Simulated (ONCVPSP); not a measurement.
**An ONCV potential for Os, from input to tests**

Task: generate the file, and judge it by its errors in other configurations, its logarithmic derivatives, its ghosts and its cutoff.

Program: ONCVPSP 4.0.1.1 (patched build). Reference atom: PBE, scalar-relativistic, spherical and spin-unpolarised. All values are calculated.

**1. Starting point**

Typed settings, in words:

* element: osmium (Os, Z = 76)
* type: optimised norm-conserving Vanderbilt (ONCV)
* frozen core: [Kr] 4d10
* valence charge: 30
* reference configuration: 4f14 5s2 5p6 5d6 6s1.5 (charge +0.5)
* partial waves: 5s+6s: rc 1.80 bohr, ncon 4, nbas 7, qcut 6.4 1/bohr, 2 projectors; 5p: rc 1.30 bohr, ncon 4, nbas 8, qcut 7.5 1/bohr, 1 projector; 5d: rc 2.20 bohr, ncon 3, nbas 7, qcut 8.2 1/bohr, 2 projectors, debl 3 Ha; 4f: rc 0.60 bohr, ncon 3, nbas 7, qcut 24.5 1/bohr, 2 projectors, debl 2.6 Ha
* local potential: polynomial inside 0.60 bohr (lpopt 5, dvloc0 0 Ha)
* core correction: not asked for

An earlier all-electron run gives the scale for the radii.

All-electron outer shells of the reference configuration (PBE, scalar-relativistic, ld1.x):

| shell | level (eV) | outermost node (bohr) | outermost maximum (bohr) |
| --- | --- | --- | --- |
| 4d | -276.73 | 0.21 | 0.44 |
| 5s | -95.43 | 0.51 | 0.91 |
| 4f | -55.85 | – | 0.40 |
| 5p | -54.73 | 0.55 | 1.03 |
| 5d | -10.07 | 0.60 | 1.36 |
| 6s | -9.55 | 1.20 | 2.45 |
| 6p | -4.05 | 1.43 | 3.30 |

**2. The generation run**

File Os.dat:

```
# ATOM AND REFERENCE CONFIGURATION
# atsym  z   nc   nv     iexc    psfile
  Os 76.00    9    5        4      upf
#
#   n    l    f
    1    0    2.00
    2    0    2.00
    2    1    6.00
    3    0    2.00
    3    1    6.00
    3    2   10.00
    4    0    2.00
    4    1    6.00
    4    2   10.00
    4    3   14.00
    5    0    2.00
    5    1    6.00
    5    2    6.00
    6    0    1.50
#
# PSEUDOPOTENTIAL AND OPTIMIZATION
# lmax
    3
#
#   l,   rc,      ep,       ncon, nbas, qcut
    0    1.80    0.00    4    7    6.40
    1    1.30    0.00    4    8    7.50
    2    2.20    0.00    3    7    8.20
    3    0.60    0.00    3    7   24.50
#
# LOCAL POTENTIAL
# lloc, lpopt,  rc(5),   dvloc0
    4    5    0.60    0.00
#
# VANDERBILT-KLEINMAN-BYLANDER PROJECTORs
# l, nproj, debl
    0    2    0.90
    1    1    0.60
    2    2    3.00
    3    2    2.60
#
# MODEL CORE CHARGE
# icmod, fcfact, rcfact
    0    0.00    0.00
#
# LOG DERIVATIVE ANALYSIS
# epsh1, epsh2, depsh
   -5.00    5.00    0.04
#
# OUTPUT GRID
# rlmax, drl
    6.00    0.01
#
# TEST CONFIGURATIONS
# ncnf
    4
# nvcnf
#   n    l    f
    5
    4    3   14.00
    5    0    2.00
    5    1    6.00
    5    2    6.00
    6    0    2.00
#
    5
    4    3   14.00
    5    0    2.00
    5    1    6.00
    5    2    6.00
    6    0    1.00
#
    5
    4    3   14.00
    5    0    2.00
    5    1    6.00
    5    2    6.00
    6    0    0.00
#
    6
    4    3   14.00
    5    0    2.00
    5    1    6.00
    5    2    6.00
    6    0    0.00
    6    1    2.00
#
```

The run is started by

```console
$ oncvpsp.x < Os.dat > Os.out
```

Output in Os.out (without the consistency checks and plot data):

```text
ONCVPSP  (Optimized Norm-Conservinng Vanderbilt PSeudopotential)
scalar-relativistic version 4.0.1.1, modified

#   n    l    f        energy (Ha)
    1    0    2.00    -2.7152163E+03
    2    0    2.00    -4.7299123E+02
    2    1    6.00    -4.1182181E+02
    3    0    2.00    -1.1018132E+02
    3    1    6.00    -9.2223907E+01
    3    2   10.00    -7.2180605E+01
    4    0    2.00    -2.3364672E+01
    4    1    6.00    -1.7476077E+01
    4    2   10.00    -1.0169556E+01
    4    3   14.00    -2.0522970E+00
    5    0    2.00    -3.5069952E+00
    5    1    6.00    -2.0114613E+00
    5    2    6.00    -3.7005092E-01
    6    0    1.50    -3.5092662E-01

Reference configufation results
  iterations    27
  all-electron total energy (Ha)   -1.72537095D+04

Begin loop to  construct optimized pseudo wave functions
and semi-local pseudopoentials for all angular momenta

Calculating optimized projector #   1

 for l=   0

    Fraction of norm inside rc  0.978969
    Optimizing pswf for qcut=   6.39 a_B^-1,  ecut=  20.43 Ha
    Residual kinetic energy error=  1.63D-05 Ha

    Energy error per electron        Cutoff
         Ha          eV             Ha
         0.01000     0.27211        8.85
         0.00100     0.02721       14.89
         0.00010     0.00272       18.17
         0.00001     0.00027       25.55

Calculating optimized projector #   2

 for l=   0

    Fraction of norm inside rc  0.111507
    Optimizing pswf for qcut=   6.39 a_B^-1,  ecut=  20.43 Ha
    Residual kinetic energy error=  5.66D-05 Ha

    Energy error per electron        Cutoff
         Ha          eV             Ha
         0.01000     0.27211        5.87
         0.00100     0.02721       15.31
         0.00010     0.00272       19.59
         0.00001     0.00027       43.60

Calculating optimized projector #   1

 for l=   1

    Fraction of norm inside rc  0.672360
    Optimizing pswf for qcut=   7.51 a_B^-1,  ecut=  28.23 Ha
    Residual kinetic energy error=  1.19D-03 Ha

    Energy error per electron        Cutoff
         Ha          eV             Ha
         0.01000     0.27211       20.96
         0.00100     0.02721       29.65
         0.00010     0.00272      109.44
         0.00001     0.00027      130.44

   Wellstate for l =  2  n =  8
     eigenvalue =   2.6299
     asymptotic potential =   3.1299
     half-point radius =  4.5557

Calculating optimized projector #   1

 for l=   2

    Fraction of norm inside rc  0.760751
    Optimizing pswf for qcut=   8.19 a_B^-1,  ecut=  33.57 Ha
    Residual kinetic energy error=  7.57D-10 Ha

    Energy error per electron        Cutoff
         Ha          eV             Ha
         0.01000     0.27211       12.84
         0.00100     0.02721       16.90
         0.00010     0.00272       20.49
         0.00001     0.00027       23.50

Calculating optimized projector #   2

 for l=   2

    Fraction of norm inside rc  0.132531
    Optimizing pswf for qcut=   8.19 a_B^-1,  ecut=  33.57 Ha
    Residual kinetic energy error=  6.81D-10 Ha

    Energy error per electron        Cutoff
         Ha          eV             Ha
         0.01000     0.27211       13.47
         0.00100     0.02721       17.78
         0.00010     0.00272       21.54
         0.00001     0.00027       24.83

   Wellstate for l =  3  n =  5
     eigenvalue =   0.5477
     asymptotic potential =   1.0477
     half-point radius =  4.9413

Calculating optimized projector #   1

 for l=   3

    Fraction of norm inside rc  0.651562
    Optimizing pswf for qcut=  24.52 a_B^-1,  ecut= 300.68 Ha
    Residual kinetic energy error=  2.91D-04 Ha

    Energy error per electron        Cutoff
         Ha          eV             Ha
         0.01000     0.27211      252.57
         0.00100     0.02721      282.35
         0.00010     0.00272      590.88

Calculating optimized projector #   2

 for l=   3

    Fraction of norm inside rc  0.004820
    Optimizing pswf for qcut=  24.52 a_B^-1,  ecut= 300.68 Ha
    Residual kinetic energy error=  3.90D-06 Ha

    Energy error per electron        Cutoff
         Ha          eV             Ha
         0.01000     0.27211      163.05
         0.00100     0.02721      218.45
         0.00010     0.00272      258.27
         0.00001     0.00027      289.84

Construct Vanderbilt / Kleinmman-Bylander projectors

B matrix Hermiticity error, ll=   0
   1   2    5.0048E-04

  Orthonormal projector coefficients  3.7250E+01  2.0775E+00

B matrix Hermiticity error, ll=   2
   1   2    2.3286E-04

  Orthonormal projector coefficients  1.6442E+01  1.1721E+00

B matrix Hermiticity error, ll=   3
   1   2    3.2286E-04

  Orthonormal projector coefficients -4.7765E+01 -1.3789E+01

Pseudoatom total energy -445.554248

Diagnostic tests using Vanderbilt-Kleinman-Bylander pseudopotentials
  1 or more projectors used as specified by nproj input data

   l    rcore       rmatch      e in        delta e   norm test  slope test

   0   1.8018974   1.8566069  -3.5069952   0.0000035   1.0002516   1.0002303
   0   1.8018974   1.8566069  -0.3509266   0.0000029   1.0000367   1.0000286

   1   1.3044850   1.3440920  -2.0114613  -0.0000265   0.9999946   1.0000246

   2   2.2083169   2.2753662  -0.3700509  -0.0000025   1.0000538   1.0000575
   2   2.2083169   2.2753662   2.6299491   0.0000445   1.0002098   1.0002098

   3   0.6029754   0.6212830  -2.0522970   0.0000131   1.0006845   1.0003400
   3   0.6029754   0.6212830   0.5477030  -0.0004934   1.0012013   1.0012013

 Testing for bound ghosts
   n   l    E NL Schr. Eq   E Basis Diag.   E Cutoff

       0                      -26.126605     58.94  WARNING - GHOST(-)
   1   0       -3.506992       -3.506930     58.94
   2   0       -0.350924       -0.329430     58.94

       1                      -14.856099    130.67  WARNING - GHOST(-)
   2   1       -2.011488       -2.011220    130.67

   3   2       -0.370053       -0.369639     53.02

   4   3       -2.052284       -2.032210    813.65

 Testing for highly-localized positive-energy ghosts
       l    <radius>/rc     E Basis Diag.   E Cutoff

       2        0.359099        6.750799     53.02  WARNING - GHOST(+)

Test configuration 0

   n   l     f        eae           eps        diff
   1   0  2.0000-2715.21626729
   2   0  2.0000 -472.99122706
   2   1  6.0000 -411.82181194
   3   0  2.0000 -110.18132392
   3   1  6.0000  -92.22390715
   3   2 10.0000  -72.18060540
   4   0  2.0000  -23.36467194
   4   1  6.0000  -17.47607701
   4   2 10.0000  -10.16955596
   4   3 14.0000   -2.05229695   -2.05228381    1.31D-05
   5   0  2.0000   -3.50699523   -3.50699176    3.47D-06
   5   1  6.0000   -2.01146133   -2.01148782   -2.65D-05
   5   2  6.0000   -0.37005092   -0.37005342   -2.50D-06
   6   0  1.5000   -0.35092662   -0.35092371    2.91D-06

    Total energies and differences
      AE_ref= -1.72537095D+04  AE_tst= -1.72537095D+04  dif=  0.00D+00
      PS_ref= -4.45554248D+02  PS_tst= -4.45554248D+02  dif=  7.96D-13
      PSP excitation error= -7.96D-13

Test configuration 1

   n   l     f        eae           eps        diff
   1   0  2.0000-2715.07338289
   2   0  2.0000 -472.84936549
   2   1  6.0000 -411.67992553
   3   0  2.0000 -110.03926245
   3   1  6.0000  -92.08184394
   3   2 10.0000  -72.03862519
   4   0  2.0000  -23.22249729
   4   1  6.0000  -17.33391857
   4   2 10.0000  -10.02745036
   4   3 14.0000   -1.91018119   -1.90845129    1.73D-03
   5   0  2.0000   -3.36448080   -3.36395603    5.25D-04
   5   1  6.0000   -1.86832863   -1.86831394    1.47D-05
   5   2  6.0000   -0.22987448   -0.22993101   -5.65D-05
   6   0  2.0000   -0.22589415   -0.22584471    4.94D-05

    Total energies and differences
      AE_ref= -1.72537095D+04  AE_tst= -1.72538533D+04  dif= -1.44D-01
      PS_ref= -4.45554248D+02  PS_tst= -4.45698120D+02  dif= -1.44D-01
      PSP excitation error=  4.06D-05

Test configuration 2

   n   l     f        eae           eps        diff
   1   0  2.0000-2715.37036965
   2   0  2.0000 -473.14411200
   2   1  6.0000 -411.97472877
   3   0  2.0000 -110.33436812
   3   1  6.0000  -92.37695357
   3   2 10.0000  -72.33356469
   4   0  2.0000  -23.51781572
   4   1  6.0000  -17.62919982
   4   2 10.0000  -10.32261326
   4   3 14.0000   -2.20533468   -2.20736952   -2.03D-03
   5   0  2.0000   -3.66027807   -3.66092376   -6.46D-04
   5   1  6.0000   -2.16520566   -2.16529757   -9.19D-05
   5   2  6.0000   -0.51959560   -0.51954750    4.81D-05
   6   0  1.0000   -0.48294298   -0.48302148   -7.85D-05

    Total energies and differences
      AE_ref= -1.72537095D+04  AE_tst= -1.72535014D+04  dif=  2.08D-01
      PS_ref= -4.45554248D+02  PS_tst= -4.45346029D+02  dif=  2.08D-01
      PSP excitation error= -9.17D-05

Test configuration 3

   n   l     f        eae           eps        diff
   1   0  2.0000-2715.70820885
   2   0  2.0000 -473.47894437
   2   1  6.0000 -412.30964734
   3   0  2.0000 -110.66934890
   3   1  6.0000  -92.71194032
   3   2 10.0000  -72.66837248
   4   0  2.0000  -23.85293710
   4   1  6.0000  -17.96426499
   4   2 10.0000  -10.65750964
   4   3 14.0000   -2.54008427   -2.54721936   -7.14D-03
   5   0  2.0000   -3.99490762   -3.99725474   -2.35D-03
   5   1  6.0000   -2.50006319   -2.50037738   -3.14D-04
   5   2  6.0000   -0.84242710   -0.84230095    1.26D-04

    Total energies and differences
      AE_ref= -1.72537095D+04  AE_tst= -1.72528797D+04  dif=  8.30D-01
      PS_ref= -4.45554248D+02  PS_tst= -4.44724002D+02  dif=  8.30D-01
      PSP excitation error= -5.10D-04

Test configuration 4

psatom: WARNING lschvkbb convergence error n,l,iter=   3   1   2
ea(ii),et,emin,emax -5.050810E-01 -5.555891E-01 -5.555891E-01 -5.555891E-01
run_config: WARNING for fully non-local PS atom, stg. 2
 WARNING no output for configuration 5
```

It took 6.6 s on 1 thread of Neoverse-N1, shared host.

All-electron and pseudo partial waves u(r) = r·R(r), from the program's wave files:

```csv
r (bohr),5s AE,5s PS
0.110,0.2947,0.1909
0.220,-0.0179,0.3777
0.330,-0.6439,0.5545
0.440,-0.3804,0.7141
0.550,0.2321,0.8483
0.660,0.7582,0.9495
0.770,1.0701,1.0116
0.880,1.1864,1.0311
0.990,1.1672,1.0087
1.100,1.0692,0.9492
1.210,0.9345,0.8607
1.320,0.7907,0.7537
1.430,0.6535,0.6391
1.540,0.5308,0.5270
1.650,0.4255,0.4250
1.760,0.3376,0.3375
1.870,0.2657,0.2657
1.980,0.2078,0.2078
2.090,0.1617,0.1617
2.200,0.1253,0.1253
2.310,0.0967,0.0967
2.420,0.0744,0.0744
2.530,0.0572,0.0571
2.640,0.0438,0.0438
2.750,0.0335,0.0335
2.860,0.0255,0.0255
```

**3. Transferability, from the output's test configurations**

1 test gave no usable energy difference (4f14 5s2 5p6 5d6 6s0 6p2).

Energies count from the reference configuration 4f14 5s2 5p6 5d6 6s1.5; the error is all-electron less pseudo.

| valence configuration | charge | ΔE all-electron (eV) | error AE − PS (meV) |
| --- | --- | --- | --- |
| 4f14 5s2 5p6 5d6 6s2 | 0 | -3.914 | +1.1 |
| 4f14 5s2 5p6 5d6 6s1 | +1 | 5.663 | -2.5 |
| 4f14 5s2 5p6 5d6 6s0 | +2 | 22.578 | -14 |

**4. Scattering by logarithmic derivatives**

Taken from the files of the generation run. The phase is arctan(r·R′/R) of the radial function R, unwrapped, with energies in Ha. A pole is an energy at which the radial function vanishes at the test radius. The pseudo phase is shifted by a multiple of π to meet the all-electron one at the reference energy. Levels narrower than the energy grid can be missing from the poles. The last column is the largest difference on the grid between −0.5 and +0.5 Ha.

| channel | radius (bohr) | reference (Ha) | poles AE | poles PS | window around the reference with phases within 0.05 rad (Ha) | largest difference near zero (rad) |
| --- | --- | --- | --- | --- | --- | --- |
| s | 1.82 | -0.35 | -3.31, 4.54 | -3.31, 4.16 | below 4.9 | 0.001 |
| p | 1.32 | -2.01 | 0.82 | 0.72 | below 3.4 | 0.005 |
| d | 2.23 | -0.37 | 0.11, 4.81 | 0.11, 4.80 | the whole range | 0.000 |
| f | 0.61 | -2.05 | none | none | the whole range | 0.000 |

Phases (rad) along the scan:

```csv
E (Ha),p AE,p PS,d AE,d PS
-4.96,0.904,0.897,1.399,1.399
-4.48,0.731,0.721,1.387,1.387
-4.00,0.443,0.431,1.373,1.373
-3.52,-0.011,-0.022,1.355,1.355
-3.04,-0.527,-0.532,1.332,1.332
-2.56,-0.905,-0.906,1.299,1.299
-2.08,-1.135,-1.135,1.248,1.248
-1.60,-1.276,-1.277,1.154,1.154
-1.12,-1.371,-1.372,0.905,0.905
-0.64,-1.439,-1.442,-0.382,-0.382
-0.16,-1.491,-1.495,-1.411,-1.411
0.32,-1.534,-1.539,-1.653,-1.653
0.80,-1.569,-1.577,-1.822,-1.822
1.28,-1.601,-1.612,-2.095,-2.095
1.76,-1.631,-1.646,-2.967,-2.967
2.24,-1.659,-1.681,-4.083,-4.083
2.72,-1.688,-1.718,-4.411,-4.411
3.20,-1.719,-1.762,-4.540,-4.540
3.68,-1.752,-1.815,-4.612,-4.612
4.16,-1.790,-1.888,-4.661,-4.662
4.64,-1.837,-1.995,-4.700,-4.701
```

**5. Convergence and ghost test**

From the same output: the cutoffs (Ha) at which the residual kinetic energy of the hardest occupied pseudo-wave falls to 1 and 0.1 mHa per electron are 282 Ha and 591 Ha.

The program's own ghost test: GHOST(-) flagged for s at -710.9 eV, p at -404.3 eV; GHOST(+) flagged for d at 183.7 eV.

Cutoff (Ha) at which the first wave of each channel reaches a given error (Ha per electron):

```csv
error,s,p,d,f
1.0e-02,8.8,21.0,12.8,252.6
3.2e-03,12.8,25.0,15.0,268.0
1.0e-03,14.9,29.7,16.9,282.4
3.2e-04,16.5,69.3,18.8,299.5
1.0e-04,18.2,109.4,20.5,590.9
3.2e-05,19.8,120.3,22.0,838.7
```

**6. What came out**

| quantity | value |
| --- | --- |
| cutoffs for 1 and 0.1 mHa per electron, occupied waves | 282 Ha and 591 Ha |
| bound ghosts | s at -710.94 eV, p at -404.26 eV |
| GHOST(+) flags | d at 184 eV |
| largest test error (AE − PS) | -14 meV, for 4f14 5s2 5p6 5d6 6s0 (1 test unsolved) |
| largest phase difference near zero energy, channels read | 0.005 rad |

What this shows: It has a bound ghost (s, p), a state that the atom doesn't have, and that rules the file out. By total energies transferability is good where solved: the largest error is 14 meV on 22.6 eV, for 4f14 5s2 5p6 5d6 6s0. Atomic tests can pass in spite of a ghost, since they solve only for the levels asked. Of the tests 1 gave no usable energy difference, which is a warning in itself. By its cutoff, 282 Ha for the looser tolerance, it is very hard. At the looser tolerance the 4f wave is the slowest; 5p needs 30 Ha. Near zero energy the phases of the channels with partial waves agree within 0.005 rad. The program also flags highly localised states, GHOST(+) (d). These are tests on the free atom; a crystal test is still owed.
